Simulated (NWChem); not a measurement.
A series in which one site is exchanged, each optimised at PBE0/def2-SVP with NWChem, gas phase unless a solvent is named. This build's default masses of Se (78.918 u) and Br (79.917 u) are each other's, which moves their modes by up to 0.6 %. Some are not confirmed as minima by frequencies. def2 effective core potentials on I; no spin-orbit coupling.

A: C(=C)(F)C (C₃H₅F; site = F)
B: C=C(C)I (C$_{3}$H$_{5}$I; site = I)
C: C=C(C)Br (C3H5Br; site = Br)
D: CC(=C)Cl (C3H5Cl; site = Cl)

| quantity | A | B | C | D |
|---|---|---|---|---|
| dipole (D), PBE0/def2-SVP | 1.49 | 1.53 | 1.57 | 1.53 |
| orbital gap (eV), PBE0/def2-SVP | 7.89 | ? | 7.19 | 7.37 |
| vertical ionisation energy, ΔSCF, PBE/def2-SVP (eV) | 9.53 | ? | 9.13 | 9.30 |
| vertical ionisation energy, ΔSCF, PBE0/def2-SVP (eV) | 9.65 | ? | 9.32 | 9.46 |
| static polarisability, PBE0/def2-SVPD (bohr³) | 39.7 | ? | 60.4 | 52.8 |

Q: Fill in the missing entries.

A: 
- orbital gap (eV), PBE0/def2-SVP, B: 6.31
- vertical ionisation energy, ΔSCF, PBE/def2-SVP (eV), B: 8.78
- vertical ionisation energy, ΔSCF, PBE0/def2-SVP (eV), B: 8.99
- static polarisability, PBE0/def2-SVPD (bohr³), B: 74.0
